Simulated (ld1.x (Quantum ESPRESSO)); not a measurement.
**A PAW potential for molybdenum, from input to tests**

Task: generate the file, and judge it by its errors in other configurations, its logarithmic derivatives, its ghosts and its cutoff.

Method: ld1.x (Quantum ESPRESSO) 7.5, PBE, scalar-relativistic.

## 1. Settings

The settings as typed:

```
element                 : molybdenum (Mo, Z = 42)
type                    : PAW
frozen core             : [Ar] 3d10
valence charge          : 14
reference configuration : 4s2 4p6 4d5 5s1 5p0
partial waves           : 4s (bound): rcut 1.85, rcutus 2.00 bohr; 5s (bound): rcut 1.85, rcutus 2.00 bohr; 4p (bound): rcut 1.65, rcutus 1.90 bohr; 5p (bound, empty): rcut 1.65, rcutus 1.90 bohr; 4d (bound): rcut 1.45, rcutus 1.95 bohr; 4d channel at 0.25 Ry: rcut 1.45, rcutus 1.95 bohr; 4f channel at 0.1 Ry: rcut 1.40, rcutus 1.70 bohr
local potential         : all-electron potential smoothed inside 1.80 bohr (lloc = -1)
core correction         : a·sin(br)/r model core, default radius (core density twice the valence density)
augmentation charge     : BESSEL, radius 1.20 bohr
```

The nodes and maxima of the atom's own shells, from an earlier all-electron run, set the scale for the radii.

All-electron outer shells of the reference configuration (PBE, scalar-relativistic, ld1.x):

```tsv
shell	level (eV)	outermost node (bohr)	outermost maximum (bohr)
3p	-379.25	0.17	0.38
3d	-220.98	–	0.32
4s	-64.35	0.51	0.99
4p	-38.49	0.52	1.08
5s	-4.09	1.34	2.93
4d	-3.75	0.53	1.38
5p	-1.04	1.54	4.11
```

## 2. The generation run

The input, Mo.in:

```
 &input
   title='Mo', zed=42., rel=1, dft='PBE', iswitch=3,
   config='[Kr] 4d5 4f-2 5s1 5p0',
   nld=4, rlderiv=2.20, eminld=-7.0, emaxld=5.0, deld=0.02
 /
 &inputp
   pseudotype=3, lpaw=.true., tm=.true., lloc=-1, rcloc=1.80,
   nlcc=.true.,
   which_augfun='BESSEL', rmatch_augfun=1.20,
   file_pseudopw='Mo.UPF', file_wfcaegen='ae.wfc', file_wfcncgen='nc.wfc', file_beta='beta', file_chi='chi', file_wfcusgen='us.wfc'
 /
7
4S  1  0   2.00   0.00  1.85  2.00  0.0
5S  2  0   1.00   0.00  1.85  2.00  0.0
4P  2  1   6.00   0.00  1.65  1.90  0.0
5P  3  1   0.00   0.00  1.65  1.90  0.0
4D  3  2   5.00   0.00  1.45  1.95  0.0
4D  3  2   0.00   0.25  1.45  1.95  0.0
4F  4  3  -2.00   0.10  1.40  1.70  0.0
 &test
   configts(1)='4s2 4p6 4d5 5s1 5p0'
 /
```

Command:

```bash
ld1.x < Mo.in > Mo.out
```

Output in Mo.out (without the banner and most projector matrices):

```text
     Program LD1 v.7.5

     !!!!!!!!!!!!!!!!!!! WARNING !!!!!!!!!!!!!!!!!!!!!!!
     Message from routine ld1_readin:
     US requires at least two energies per channel 4F
     !!!!!!!!!!!!!!!!!!!!!!!!!!!!!!!!!!!!!!!!!!!!!!!!!!!
     --------------------------- All-electron run ----------------------------

     Mo
     scalar relativistic calculation

     atomic number is 42.00
     dft =PBE   lsd =0 sic =0 latt =0  beta=0.20 tr2=1.0E-14
     Exchange-correlation= PBE
                           (   1   4   3   4   0   0   0)
     mesh =1229 r(mesh) = 100.71859 a.u. xmin = -7.00 dx = 0.01250
     1 Ry =  13.60569312 eV, c = 137.03599908

     n l     nl                  e(Ry)          e(Ha)          e(eV)
     1 0     1S 1( 2.00)     -1456.9408      -728.4704    -19822.6900
     2 0     2S 1( 2.00)      -205.7692      -102.8846     -2799.6323
     2 1     2P 1( 6.00)      -183.9502       -91.9751     -2502.7696
     3 0     3S 1( 2.00)       -35.0245       -17.5123      -476.5332
     3 1     3P 1( 6.00)       -27.8740       -13.9370      -379.2445
     4 0     4S 1( 2.00)        -4.7294        -2.3647       -64.3466
     4 1     4P 1( 6.00)        -2.8286        -1.4143       -38.4852
     3 2     3D 1(10.00)       -16.2417        -8.1208      -220.9794
     4 2     4D 1( 5.00)        -0.2758        -0.1379        -3.7528
     5 0     5S 1( 1.00)        -0.3003        -0.1502        -4.0863
     5 1     5P 1( 0.00)        -0.0767        -0.0383        -1.0434

     final scf error:  3.0E-18 reached in  30 iterations

     Etot =   -8097.243804 Ry,   -4048.621902 Ha, -110168.614337 eV

     Ekin =    8348.961097 Ry,    4174.480548 Ha,  113593.402581 eV
     Encl =  -19514.479581 Ry,   -9757.239791 Ha, -265508.020635 eV
     Eh   =    3315.195666 Ry,    1657.597833 Ha,   45105.534870 eV
     Exc  =    -246.920985 Ry,    -123.460493 Ha,   -3359.531153 eV

     normalization and overlap integrals

     s(1S/1S) =  1.000000  <r> =   0.0352  <r2> =    0.0017  r(max) =   0.0229
     s(2S/2S) =  1.000000  <r> =   0.1537  <r2> =    0.0279  r(max) =   0.1303
     s(2P/2P) =  1.000000  <r> =   0.1340  <r2> =    0.0219  r(max) =   0.1041
     s(3S/3S) =  1.000000  <r> =   0.4289  <r2> =    0.2107  r(max) =   0.3819
     s(3P/3P) =  1.000000  <r> =   0.4306  <r2> =    0.2158  r(max) =   0.3771
     s(4S/4S) =  1.000000  <r> =   1.1075  <r2> =    1.3914  r(max) =   0.9874
     s(4P/4P) =  1.000000  <r> =   1.2378  <r2> =    1.7597  r(max) =   1.0777
     s(3D/3D) =  1.000000  <r> =   0.4153  <r2> =    0.2074  r(max) =   0.3246
     s(4D/4D) =  1.000000  <r> =   1.9997  <r2> =    5.0758  r(max) =   1.3838
     s(5S/5S) =  1.000000  <r> =   3.5954  <r2> =   14.9208  r(max) =   2.9295
     s(5P/5P) =  1.000000  <r> =   5.3883  <r2> =   34.4647  r(max) =   4.1055

     ------------------------ End of All-electron run ------------------------

     --------------------- Generating PAW atomic setup --------------------

      Generating local potential from pseudized AE potential:
      Matching radius rcloc =   1.8000

      Local pseudo, rcloc= 1.799 Estimated cut-off energy=     7.78 Ry

      Computing core charge for nlcc:

       r > 0.72 : true rho core
       r < 0.72 : rho core = a sin(br)/r    a=  27.06  b=   3.75

      Integrated core pseudo-charge :   6.64
      Wfc-us  4S rcutus= 1.988  Estimated cut-off energy=    14.25 Ry
      Wfc-us  5S rcutus= 1.988  Estimated cut-off energy=    29.10 Ry
      Wfc-us  4P rcutus= 1.891  Estimated cut-off energy=    23.63 Ry
      Wfc-us  5P rcutus= 1.891  Estimated cut-off energy=    43.11 Ry
      Wfc-us  4D rcutus= 1.939  Estimated cut-off energy=    30.36 Ry
      Wfc-us  4D rcutus= 1.939  Estimated cut-off energy=    32.41 Ry
      Wfc-us  4F rcutus= 1.711  Estimated cut-off energy=    48.47 Ry

     Required augmentation: BESSEL   radius:    1.200000
     Suggested rho cutoff for augmentation: 106.29 Ry

     Estimated PAW energy = -363.114692 Ryd

     The PAW screened D coefficients
     3.47964     3.27346     0.00000     0.00000     0.00000     0.00000
     0.00000
     3.27346     1.77860     0.00000     0.00000     0.00000     0.00000
     0.00000
     0.00000     0.00000    -0.19483     0.29728     0.00000     0.00000
     0.00000
     0.00000     0.00000     0.29728     0.04665     0.00000     0.00000
     0.00000
     0.00000     0.00000     0.00000     0.00000    -0.26605    -0.17817
     0.00000
     0.00000     0.00000     0.00000     0.00000    -0.17817    -0.11625
     0.00000
     0.00000     0.00000     0.00000     0.00000     0.00000     0.00000
    -0.13802

     The PAW descreened D coefficients (US)
     1.06050    -0.83800     0.00000     0.00000     0.00000     0.00000
     0.00000
    -0.83800    -1.21927     0.00000     0.00000     0.00000     0.00000
     0.00000
     0.00000     0.00000     0.88778    -0.53320     0.00000     0.00000
     0.00000
     0.00000     0.00000    -0.53320    -0.42870     0.00000     0.00000
     0.00000
     0.00000     0.00000     0.00000     0.00000     0.76118     0.60521
     0.00000
     0.00000     0.00000     0.00000     0.00000     0.60521     0.47758
     0.00000
     0.00000     0.00000     0.00000     0.00000     0.00000     0.00000
    -0.07995

     ------------------- End of pseudopotential generation -------------------

     [... the all-electron block is printed once more ...]


     Computing logarithmic derivative in   2.21134
     Computing logarithmic derivative in   2.21134
     Computing the partial wave expansion
     R is outside the sphere for l=    0 j= 0.00
     R is outside the sphere for l=    0 j= 0.00
     R is outside the sphere for l=    1 j= 0.00
     R is outside the sphere for l=    1 j= 0.00
     R is outside the sphere for l=    2 j= 0.00
     R is outside the sphere for l=    2 j= 0.00
     R is outside the sphere for l=    3 j= 0.00

     ---------------------- Testing the pseudopotential ----------------------

     Mo
     scalar relativistic calculation

     atomic number is 42.00   valence charge is 14.00
     dft = SLA  PW   PBX  PBC   lsd =0 sic =0 latt =0  beta=0.20 tr2=1.0E-14
     mesh =1229 r(mesh) = 100.71859 xmin = -7.00 dx = 0.01250

     n l     nl             e AE (Ry)        e PS (Ry)    De AE-PS (Ry)
     1 0     4S   1( 2.00)       -4.72938       -4.72936       -0.00002
     2 1     4P   1( 6.00)       -2.82861       -2.82859       -0.00002
     3 2     4D   1( 5.00)       -0.27582       -0.27581       -0.00001
     2 0     5S   1( 1.00)       -0.30034       -0.30034        0.00000
     3 1     5P   1( 0.00)       -0.07669       -0.07669       -0.00000

     eps = 4.0E-15  iter =  8

     Etot =   -8097.243804 Ry,   -4048.621902 Ha, -110168.614337 eV
     Etotps =  -363.114693 Ry,    -181.557347 Ha,   -4940.427086 eV

     Ekin =     191.879285 Ry,      95.939643 Ha,    2610.650675 eV
     Encl =    -420.872089 Ry,    -210.436044 Ha,   -5726.256486 eV
     Ehrt =     112.799222 Ry,      56.399611 Ha,    1534.711599 eV
     Ecxc =    -246.921112 Ry,    -123.460556 Ha,   -3359.532874 eV
     (Ecc =     -15.965843 Ry,      -7.982921 Ha,    -217.226357 eV)

     ---------------------- End of pseudopotential test ----------------------
```

It took 3.8 s on 1 thread of Neoverse-V1, shared host. This counts the later configuration tests of the new file too.

All-electron and pseudo partial waves u(r) = r·R(r), from the program's wave files:

| r (bohr) | 4s AE | 4s PS | 5s AE | 5s PS |
| --- | --- | --- | --- | --- |
| 0.100 | 0.3830 | 0.2041 | 0.1073 | 0.1735 |
| 0.200 | -0.1469 | 0.4006 | -0.0434 | 0.3345 |
| 0.300 | -0.5822 | 0.5821 | -0.1623 | 0.4716 |
| 0.400 | -0.4628 | 0.7423 | -0.1200 | 0.5758 |
| 0.500 | -0.0588 | 0.8759 | 0.0016 | 0.6413 |
| 0.600 | 0.3791 | 0.9793 | 0.1260 | 0.6658 |
| 0.700 | 0.7292 | 1.0503 | 0.2156 | 0.6504 |
| 0.800 | 0.9586 | 1.0884 | 0.2600 | 0.5998 |
| 0.900 | 1.0759 | 1.0950 | 0.2625 | 0.5206 |
| 1.000 | 1.1046 | 1.0727 | 0.2319 | 0.4213 |
| 1.100 | 1.0707 | 1.0254 | 0.1778 | 0.3106 |
| 1.200 | 0.9976 | 0.9583 | 0.1093 | 0.1965 |
| 1.300 | 0.9033 | 0.8767 | 0.0335 | 0.0859 |
| 1.400 | 0.8007 | 0.7863 | -0.0442 | -0.0166 |
| 1.500 | 0.6983 | 0.6925 | -0.1201 | -0.1081 |
| 1.600 | 0.6014 | 0.6002 | -0.1917 | -0.1882 |
| 1.700 | 0.5128 | 0.5131 | -0.2576 | -0.2573 |
| 1.800 | 0.4337 | 0.4341 | -0.3170 | -0.3173 |
| 1.900 | 0.3646 | 0.3646 | -0.3696 | -0.3696 |
| 2.000 | 0.3048 | 0.3048 | -0.4154 | -0.4154 |
| 2.100 | 0.2537 | 0.2537 | -0.4547 | -0.4547 |
| 2.200 | 0.2104 | 0.2104 | -0.4878 | -0.4878 |
| 2.300 | 0.1740 | 0.1740 | -0.5152 | -0.5152 |
| 2.400 | 0.1434 | 0.1434 | -0.5375 | -0.5375 |
| 2.500 | 0.1181 | 0.1181 | -0.5548 | -0.5548 |
| 2.600 | 0.0970 | 0.0970 | -0.5679 | -0.5679 |

(Continued in part 2 of 2.)
